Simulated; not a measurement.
# SiSbTe3: from a guess to a relaxed structure, part 3 of 3

Where does this trial cell of SiSbTe3 go when cell and atoms are let free?

DFT PBE, scalar-relativistic, plane waves, PAW. The steps go on from the part before.

### Step 4. Full relaxation

The end of the coarse run is made exact in the group found at a tolerance of 0.06 Å and reduced to its primitive cell.

input.yaml reads:

```yaml
crystal:
  lattice:
    - [5.8039101785, 0.0, 0.0]
    - [0.0, 5.8039101785, 0.0]
    - [0.0, 0.0, 5.4859551857]
  atoms:
    - { symbol: Si, position: [0.0, 0.0, 0.0] }
    - { symbol: Sb, position: [0.5, 0.5, 0.5] }
    - { symbol: Te, position: [0.5, 0.5, 0.0] }
    - { symbol: Te, position: [0.0, 0.5, 0.5] }
    - { symbol: Te, position: [0.5, 0.0, 0.5] }
basis:
  ecutwfc: 420
kpoints:
  mp_grid: { grid: [8, 8, 8] }
hamiltonian:
  xc: pbe
scf:
  occupations: { method: gaussian, width: 0.1 }
output:
  forces: true
  stress: true
  eigenvalues: true
relax:
  adjacent_minimum: "off"
  f_tol: 0.01
  max_steps: 80
  cell: { stress_tol: 0.05 }
```

The run is started by

```
dft run input.yaml --threads 1 --pin off --max-ram 2560MiB --backend cpu --events-out ev --progress --plain --runs-dir out
```

Log:

```text
Warning: RAYON_NUM_THREADS=1 ignored (pool sized by the plan → 1); use --threads N
Engine: dft, x86_64-unknown-linux-gnu
Pseudopotentials: kind: paw
Pseudopotential: Si, paw, valence charge 4, recommended cutoff 420 eV (normal), Si.paw
Pseudopotential: Sb, paw, valence charge 15, recommended cutoff 420 eV (normal), Sb.paw
Pseudopotential: Te, paw, valence charge 16, recommended cutoff 420 eV (normal), Te.paw
Functional definition: PBE
  parameter kappa = 0.804
  parameter beta = 0.06672455060314922
  exchange = pbe_x(kappa = kappa, mu = beta*pi^2/3)
  correlation = pbe_c(beta = beta)
Crystal: 5 atoms, lattice volume = 184.796 Å³
Basis set: ecut = 420 eV, 3631 PW (Γ), exchange–correlation on 80×80×80 points (8 copies of the dense FFT grid, shifted against one another)
Bands: 41, of which v1, the nominal top of the filled ones, is band 34 counted from 1 (33 counted from 0)
Symmetry: 16 space group operations
Space group: P4/mmm (ITA 123), of the structure as read, at distance tolerance 5.7e-5 Å
k-points: 75 of 512
Non-local potential: Si, projectors of the file, l = 0: 2, l = 1: 2, l = 2: 2
Non-local potential: Sb, projectors of the file, l = 0: 2, l = 1: 2, l = 2: 2, l = 3: 2
Non-local potential: Te, projectors of the file, l = 0: 2, l = 1: 2, l = 2: 2, l = 3: 2
PAW form: soft (Blöchl's): semilocal exchange-correlation on the pseudo side does not see the compensation charge
PAW one-centre angular grid: Si, 110 points (default); XC on 64 Gauss nodes
PAW one-centre angular grid: Sb, 590 points (default); XC on 64 Gauss nodes
PAW one-centre angular grid: Te, 590 points (default); XC on 64 Gauss nodes
Initial density: superposition of atomic densities (neutral atoms: chi_scale 0, normalization atom), corrected by the library's trained network
Initial wavefunctions: pseudopotential atomic-orbital guess
Functional: x = pbe(κ = 0.804, μ = 0.2195149727645171), c = pbe(β = 0.06672455060314922)
SCF iter   1: F=—  HF=-28055.614371 eV  |F-HF|=—  |Δ(HF+E_count)|=         —  Δρ=3.37e-3  dr2=8.07e-2  ethr=1.77e-3  ⟨swp⟩=8.4  Hψ=13898  notcnv=0
preconditioner: auto → LDOS  [metal: Δε(μ)=0.008 eV  Ē_g=7.392 eV  σ=0.100 eV  W_gap=0.05  n_scr=32 (ndim 8)  ℏωp=14.2 eV  f_vac=0.018  D(μ)=3.04/eV (n_scr^D=18)  β→1.0]
SCF iter   2: F=—  HF=-28055.604370 eV  |F-HF|=—  |Δ(HF+E_count)|=   1.00e-2  Δρ=1.61e-3  dr2=1.86e-2  ethr=1.21e-4  ⟨swp⟩=2.1  Hψ=4561  notcnv=0  defer=96
SCF iter   3: F=—  HF=-28055.602227 eV  |F-HF|=—  |Δ(HF+E_count)|=   2.14e-3  Δρ=4.14e-4  dr2=1.22e-3  ethr=2.78e-5  ⟨swp⟩=2.6  Hψ=4367  notcnv=0  defer=96
SCF iter   4: F=—  HF=-28055.602140 eV  |F-HF|=—  |Δ(HF+E_count)|=   8.74e-5  Δρ=8.81e-5  dr2=2.49e-5  ethr=1.83e-6  ⟨swp⟩=1.1  Hψ=2985  notcnv=0  defer=96
SCF iter   5: F=—  HF=-28055.602108 eV  |F-HF|=—  |Δ(HF+E_count)|=   3.22e-5  Δρ=1.70e-5  dr2=8.93e-7  ethr=3.72e-8  ⟨swp⟩=2.9  Hψ=5360  notcnv=0  defer=96
SCF iter   6: F=-28055.602108 eV  HF=-28055.602108 eV  |F-HF|=6.26e-9  |Δ(HF+E_count)|=   3.73e-8  Δρ=3.28e-6  dr2=2.09e-8  ethr=1.49e-10  ⟨swp⟩=12.1  Hψ=16366  notcnv=0
SCF 1 converged in 6 iterations: F = -28055.602108 eV  dr2 = 2.09e-8
relax step   1: F+E_penalty+E_count = -28055.60210790 eV  Δ(F+E_penalty+E_count) = +0.000e0 eV  max|allowed force component| = 2.329e-28 eV/Å  Δτ_max = 0.0000 Å  P = +0.228 GPa  Ω = 184.796 Å³  (6 SCF iters, dr2 threshold 1.00e-7 eV, accepted)
Crystal: 5 atoms, lattice volume = 186.124 Å³
Basis set: ecut = 420 eV, 3695 PW (Γ), exchange–correlation on 80×80×80 points (8 copies of the dense FFT grid, shifted against one another)
Initial density: handed on by an earlier stage of this run
Initial wavefunctions: those handed on with the density
iter 1 solved again at ethr=4.51e-6 eV; its pass at ethr=3.10e-3 eV (dr2=3.02e-3 eV) is discarded
SCF iter   1: F=—  HF=-28055.649325 eV  |F-HF|=—  |Δ(HF+E_count)|=         —  Δρ=8.46e-4  dr2=2.79e-3  ethr=4.51e-6  ⟨swp⟩=2.7  Hψ=18057  notcnv=0
preconditioner: auto → LDOS  [metal: Δε(μ)=0.014 eV  Ē_g=7.351 eV  σ=0.100 eV  W_gap=0.08  n_scr=32 (ndim 8)  ℏωp=14.1 eV  f_vac=0.015  D(μ)=3.77/eV (n_scr^D=26)  β→1.0]
SCF iter   2: F=—  HF=-28055.649288 eV  |F-HF|=—  |Δ(HF+E_count)|=   3.63e-5  Δρ=2.38e-4  dr2=4.78e-4  ethr=4.16e-6  ⟨swp⟩=1.9  Hψ=3525  notcnv=0
SCF iter   3: F=—  HF=-28055.649222 eV  |F-HF|=—  |Δ(HF+E_count)|=   6.65e-5  Δρ=6.69e-5  dr2=1.44e-5  ethr=7.13e-7  ⟨swp⟩=1.5  Hψ=3164  notcnv=0
SCF iter   4: F=—  HF=-28055.649225 eV  |F-HF|=—  |Δ(HF+E_count)|=   2.85e-6  Δρ=1.89e-5  dr2=1.08e-6  ethr=2.15e-8  ⟨swp⟩=2.3  Hψ=5288  notcnv=0
SCF iter   5: F=-28055.649225 eV  HF=-28055.649225 eV  |F-HF|=7.83e-9  |Δ(HF+E_count)|=  5.86e-10  Δρ=3.26e-6  dr2=2.00e-8  ethr=7.46e-10  ⟨swp⟩=8.7  Hψ=13615  notcnv=0
SCF 2 converged in 5 iterations: F = -28055.649225 eV  dr2 = 2.00e-8
relax step   2: F+E_penalty+E_count = -28055.64922479 eV  Δ(F+E_penalty+E_count) = -4.712e-2 eV  max|allowed force component| = 2.240e-29 eV/Å  Δτ_max = 0.0000 Å  P = -0.114 GPa  Ω = 186.124 Å³  energy of the carried Pulay correction = -1.914e-4 eV  (5 SCF iters, dr2 threshold 5.00e-7 eV, accepted)
Crystal: 5 atoms, lattice volume = 184.995 Å³
Basis set: ecut = 420 eV, 3711 PW (Γ), exchange–correlation on 80×80×80 points (8 copies of the dense FFT grid, shifted against one another)
iter 1 solved again at ethr=5.83e-7 eV; its pass at ethr=3.10e-3 eV (dr2=3.90e-4 eV) is discarded
SCF iter   1: F=—  HF=-28055.657186 eV  |F-HF|=—  |Δ(HF+E_count)|=         —  Δρ=3.51e-4  dr2=3.08e-4  ethr=5.83e-7  ⟨swp⟩=3.0  Hψ=17989  notcnv=0
preconditioner: auto → LDOS  [metal: Δε(μ)=0.019 eV  Ē_g=7.370 eV  σ=0.100 eV  W_gap=0.10  n_scr=32 (ndim 8)  ℏωp=14.2 eV  f_vac=0.015  D(μ)=3.90/eV (n_scr^D=26)  β→1.0]
SCF iter   2: F=—  HF=-28055.657166 eV  |F-HF|=—  |Δ(HF+E_count)|=   2.00e-5  Δρ=8.45e-5  dr2=2.21e-5  ethr=4.59e-7  ⟨swp⟩=2.0  Hψ=4023  notcnv=0
SCF iter   3: F=—  HF=-28055.657168 eV  |F-HF|=—  |Δ(HF+E_count)|=   2.30e-6  Δρ=2.25e-5  dr2=1.07e-6  ethr=3.30e-8  ⟨swp⟩=2.0  Hψ=3973  notcnv=0
SCF iter   4: F=-28055.657169 eV  HF=-28055.657169 eV  |F-HF|=1.10e-7  |Δ(HF+E_count)|=   7.40e-7  Δρ=6.67e-6  dr2=1.48e-7  ethr=7.46e-10  ⟨swp⟩=8.7  Hψ=13906  notcnv=0
SCF 3 converged in 4 iterations: F = -28055.657169 eV  dr2 = 1.48e-7
relax step   3: F+E_penalty+E_count = -28055.65716859 eV  Δ(F+E_penalty+E_count) = -7.944e-3 eV  max|allowed force component| = 6.058e-29 eV/Å  Δτ_max = 0.0000 Å  P = +0.077 GPa  Ω = 184.995 Å³  energy of the carried Pulay correction = -4.644e-5 eV  (4 SCF iters, dr2 threshold 5.00e-7 eV, accepted)
Crystal: 5 atoms, lattice volume = 185.406 Å³
iter 1 solved again at ethr=2.89e-7 eV; its pass at ethr=3.10e-3 eV (dr2=1.94e-4 eV) is discarded
SCF iter   1: F=—  HF=-28055.657828 eV  |F-HF|=—  |Δ(HF+E_count)|=         —  Δρ=1.07e-4  dr2=3.06e-5  ethr=2.89e-7  ⟨swp⟩=3.0  Hψ=16636  notcnv=0
preconditioner: auto → LDOS  [metal: Δε(μ)=0.035 eV  Ē_g=7.361 eV  σ=0.100 eV  W_gap=0.19  n_scr=32 (ndim 8)  ℏωp=14.2 eV  f_vac=0.015  D(μ)=3.93/eV (n_scr^D=26)  β→1.0]
SCF iter   2: F=—  HF=-28055.657796 eV  |F-HF|=—  |Δ(HF+E_count)|=   3.25e-5  Δρ=3.10e-5  dr2=2.88e-6  ethr=4.57e-8  ⟨swp⟩=2.0  Hψ=4025  notcnv=0
SCF iter   3: F=—  HF=-28055.657796 eV  |F-HF|=—  |Δ(HF+E_count)|=   3.52e-7  Δρ=8.13e-6  dr2=1.57e-7  ethr=4.30e-9  ⟨swp⟩=2.0  Hψ=3837  notcnv=0
SCF iter   4: F=-28055.657796 eV  HF=-28055.657796 eV  |F-HF|=4.67e-9  |Δ(HF+E_count)|=   1.01e-7  Δρ=2.20e-6  dr2=1.14e-8  ethr=2.22e-10  ⟨swp⟩=8.4  Hψ=12472  notcnv=0
SCF 4 converged in 4 iterations: F = -28055.657796 eV  dr2 = 1.14e-8
relax step   4: F+E_penalty+E_count = -28055.65779623 eV  Δ(F+E_penalty+E_count) = -6.276e-4 eV  max|allowed force component| = 8.559e-30 eV/Å  Δτ_max = 0.0000 Å  P = +0.005 GPa  Ω = 185.406 Å³  energy of the carried Pulay correction = -1.041e-4 eV  (4 SCF iters, dr2 threshold 1.49e-7 eV, accepted)
Initial wavefunctions: pseudopotential atomic-orbital guess (no wavefunctions were taken with the density)
iter 1 solved again at ethr=6.41e-7 eV; its pass at ethr=3.10e-3 eV (dr2=4.30e-4 eV) is discarded
SCF iter   1: F=—  HF=-28055.656762 eV  |F-HF|=—  |Δ(HF+E_count)|=         —  Δρ=1.74e-4  dr2=1.37e-6  ethr=6.41e-7  ⟨swp⟩=3.0  Hψ=21482  notcnv=0
preconditioner: auto → LDOS  [metal: Δε(μ)=0.035 eV  Ē_g=7.361 eV  σ=0.100 eV  W_gap=0.19  n_scr=32 (ndim 8)  ℏωp=14.2 eV  f_vac=0.016  D(μ)=3.94/eV (n_scr^D=26)  β→1.0]
SCF iter   2: F=—  HF=-28055.657868 eV  |F-HF|=—  |Δ(HF+E_count)|=   1.11e-3  Δρ=3.93e-6  dr2=7.47e-8  ethr=2.05e-9  ⟨swp⟩=2.6  Hψ=5855  notcnv=0
SCF iter   3: F=—  HF=-28055.657868 eV  |F-HF|=—  |Δ(HF+E_count)|=   2.35e-9  Δρ=9.62e-7  dr2=2.74e-9  ethr=1.12e-10  ⟨swp⟩=2.4  Hψ=4989  notcnv=0
SCF iter   4: F=—  HF=-28055.657868 eV  |F-HF|=—  |Δ(HF+E_count)|=  7.53e-10  Δρ=4.37e-7  dr2=4.94e-10  ethr=4.10e-12  ⟨swp⟩=2.0  Hψ=5602  notcnv=0
SCF iter   5: F=—  HF=-28055.657868 eV  |F-HF|=—  |Δ(HF+E_count)|=  6.18e-11  Δρ=1.61e-7  dr2=1.44e-10  ethr=1.00e-12  ⟨swp⟩=2.0  Hψ=5552  notcnv=0
SCF iter   6: F=-28055.657868 eV  HF=-28055.657868 eV  |F-HF|=1.09e-11  |Δ(HF+E_count)|=  7.28e-12  Δρ=2.91e-8  dr2=2.56e-12  ethr=1.00e-12  ⟨swp⟩=7.6  Hψ=12244  notcnv=0
SCF 5 converged in 6 iterations: F = -28055.657868 eV  dr2 = 2.56e-12
relax step   5: F+E_penalty+E_count = -28055.65786815 eV  Δ(F+E_penalty+E_count) = -7.192e-5 eV  max|allowed force component| = 8.145e-30 eV/Å  Δτ_max = 0.0000 Å  P = +0.004 GPa  Ω = 185.406 Å³  stress off target by 5.82e-3 GPa  SCF on the basis re-selected at this cell (its energy is not comparable with the rows above)  (6 SCF iters)
basis re-selected at this cell: Δ(F+E_penalty+E_count) = -7.192e-5 eV, ΔP = -0.001 GPa vs the last step (what re-selecting the basis moved, of the pressure what is left beyond the Pulay correction that the steps carried, after the strain that the cell walked since its last selection, with what the two solves' SCF thresholds leave and, on support functions, any second-order correction that the steps lacked; it is no measure of the basis error at this ecutwfc). This SCF's stress stands 5.82e-3 GPa from its target on what of the cell is left free (relax.cell.stress_tol is 5.00e-2 GPa) and its largest allowed force component is 8.14e-30 eV/Å (relax.f_tol is 1.00e-2 eV/Å): within both
SCF converged after 6 iterations
Free energy (F): -28055.657868 eV
Harris-Foulkes:  -28055.657868 eV  (|F-HF|=1.09e-11)
Internal energy: -28055.638159 eV  (E = F + TS)
E sigma→0 (E₀):  -28055.648014 eV
Entropy (-TS):   -0.019709 eV (-3.942 meV/atom)
Fermi energy:    5.928602 eV
--- Per-component energies (eV) ---
  E_band       = -1119.417543
  E_kinetic    = 778.110247
  E_local      = -7396.270687  (includes V_loc(G=0)·N_el)
  E_nonlocal   = -542.220851
  E_hartree    = 4061.689476
  E_xc         = -560.534046
  E_vxc        = -447.093413  (∫ρ·V_xc dr)
  E_paw        = -19073.552231  (= ΣΔE_a)
  E_vpaw       = -1635.321468  (= ΣTr[D̂ρ^β])
  E_aug_tail   = -0.000457  (compensation charges beyond the density's cutoff)
  E_ewald      = -5322.859610
  E_smearing   = -0.019709  (= −TS)
  E_closure    = -0.000000  (closes the sum)
  Σ components = -28055.657868   (vs F -28055.657868, Δ=0.00e0)
--- Forces (eV/Å), atoms counted from 1 ---
  atom   1  Si    -0.00000000     0.00000000     0.00000000
  atom   2  Sb     0.00000000     0.00000000     0.00000000
  atom   3  Te     0.00000000     0.00000000     0.00000000
  atom   4  Te     0.00000000    -0.00000000     0.00000000
  atom   5  Te     0.00000000    -0.00000000     0.00000000
  max |Σ_I F_I| component: 3.55e-29 eV/Å
--- Stress (GPa, compression-positive) ---
        0.003055       0.000000      -0.000000
        0.000000       0.003055      -0.000000
       -0.000000      -0.000000       0.005823
  P = ⅓ Tr σ = 0.0040 GPa (0.040 kbar)
--- Band table (eV; the first three rows and the last of 75) ---
  k-point 0: bands = ["-30.5804", "-30.5783", "-30.5782", "-30.5287", "-30.5287", "-30.5286", "-30.5228", "-30.5228", "-30.5227", "-30.4134", "-30.4134", "-30.4121", "-30.4120", "-30.4120", "-30.4109", "-23.4808", "-23.4808", "-23.4536", "-23.4536", "-23.4535", "-6.8030", "-4.0628", "-4.0627", "-1.2383", "-0.1359", "0.7281", "0.7285", "0.7285", "4.7084", "4.7085", "4.7085", "5.2748", "5.2748", "5.2749", "7.3113", "7.3113", "7.3114", "10.0054", "10.0056", "10.0056", "10.3855"]
  k-point 1: bands = ["-30.5802", "-30.5782", "-30.5782", "-30.5286", "-30.5284", "-30.5284", "-30.5230", "-30.5230", "-30.5227", "-30.4134", "-30.4133", "-30.4121", "-30.4120", "-30.4120", "-30.4110", "-23.4813", "-23.4808", "-23.4536", "-23.4536", "-23.4535", "-6.7578", "-4.1630", "-4.0605", "-1.3451", "-0.3785", "0.7550", "0.7550", "1.3016", "4.6653", "4.6653", "4.8144", "5.2066", "5.2214", "5.2214", "7.0941", "7.2292", "7.2292", "10.0575", "10.2958", "10.2958", "10.5531"]
  k-point 2: bands = ["-30.5799", "-30.5782", "-30.5778", "-30.5286", "-30.5278", "-30.5278", "-30.5236", "-30.5236", "-30.5227", "-30.4134", "-30.4131", "-30.4121", "-30.4120", "-30.4120", "-30.4112", "-23.4825", "-23.4808", "-23.4538", "-23.4538", "-23.4535", "-6.6340", "-4.4254", "-4.0551", "-1.5023", "-0.6554", "0.8223", "0.8223", "2.3736", "4.4915", "4.4915", "5.0544", "5.1299", "5.1966", "5.1966", "6.5786", "7.0285", "7.0285", "9.9763", "10.2042", "11.0530", "11.0632"]
  k-point 74: bands = ["-30.5772", "-30.5770", "-30.5770", "-30.5260", "-30.5260", "-30.5260", "-30.5252", "-30.5252", "-30.5251", "-30.4128", "-30.4125", "-30.4125", "-30.4125", "-30.4117", "-30.4116", "-23.4858", "-23.4857", "-23.4545", "-23.4545", "-23.4545", "-4.7791", "-4.7786", "-4.7786", "-4.7466", "-0.9323", "2.7762", "2.7762", "2.7763", "4.9691", "4.9692", "6.1619", "6.1619", "6.1626", "6.4944", "6.4947", "6.4947", "7.1774", "7.1774", "7.1776", "7.7102", "11.6496"]
--- Relaxed structure (4 steps of the walk, 4 accepted, 1 SCFs on fresh bases) ---
  F+E_penalty+E_count = -28055.65786815 eV   max|allowed force component| = 8.145e-30 eV/Å   (the final SCF, on the basis selected at the relaxed cell)
  cell:  # Å, volume = 185.4060 Å³
    - [5.70230914427276, 5.887323261283107e-34, 6.86854380483029e-34]
    - [1.373708760966058e-33, 5.70230914427276, 7.849764348377475e-34]
    - [1.8549328861527105e-34, 7.419731544610842e-34, 5.7019353967236635]
  atoms:
    - { symbol: Si, position: [2.25380833500961e-35, -2.3845324589985214e-34, -6.921202715256177e-35] }
    - { symbol: Sb, position: [0.5, 0.5, 0.5] }
    - { symbol: Te, position: [0.5, 0.5, -3.259698603955605e-35] }
    - { symbol: Te, position: [3.0315423399014976e-35, 0.5, 0.5] }
    - { symbol: Te, position: [0.5, 2.0272933060848467e-35, 0.5] }
```

Wall time 43 s (1 thread of AMD EPYC 9R45 (Zen 5), shared host); peak memory 0.77 GiB.

The steps of the relaxation:

| step | energy from step 1 (eV/cell) | largest force component (eV/Å) | pressure (GPa) | volume (Å³) |
| --- | --- | --- | --- | --- |
| 1 | 0.0000 | 0.0000 | 0.23 | 184.80 |
| 2 | -0.0471 | 0.0000 | -0.11 | 186.12 |
| 3 | -0.0551 | 0.0000 | 0.08 | 185.00 |
| 4 | -0.0557 | 0.0000 | 0.01 | 185.41 |
| 5 | -0.0558 | 0.0000 | 0.00 | 185.41 |

Step 1 is the start. Step 5 repeats the geometry before it on a plane-wave basis chosen anew for that cell, so its energy need not be comparable with the rows above.

|  | before | after | change |
| --- | --- | --- | --- |
| a (Å) | 5.804 | 5.702 | -1.8 % |
| b (Å) | 5.804 | 5.702 | -1.8 % |
| c (Å) | 5.486 | 5.702 | +3.9 % |
| volume (Å³/atom) | 36.96 | 37.08 | +0.3 % |
| shortest distance (Å) | 2.743 | 2.851 | +3.9 % |
| space group (0.01 Å) | P4/mmm | Pm-3m | changed |

### Step 5. Outcome

This closing draws on all 3 parts. Changes of volume or cell count from the first structure of part 1.

| quantity | value |
| --- | --- |
| symmetry at the end (tolerance 0.05 Å) | space group Pm-3m (No. 221) |
| conventional cell | a = 5.702 Å, b = 5.702 Å, c = 5.702 Å, α = 90.00°, β = 90.00°, γ = 90.00° |
| volume | 37.08 Å³/atom |
| energy over the elements | +0.90 eV/atom |
| gap on the mesh | none (metal) |

In words: The symmetry goes from space group Pmmm (No. 47) to space group Pm-3m (No. 221), and the volume per atom grows by 38.1 % from the first guess. The formation energy is positive, so the separate elements lie lower. No finished test with a distortion of lower symmetry is shown, so the end may be a saddle point. The runs treat Sb, Te without spin-orbit coupling.
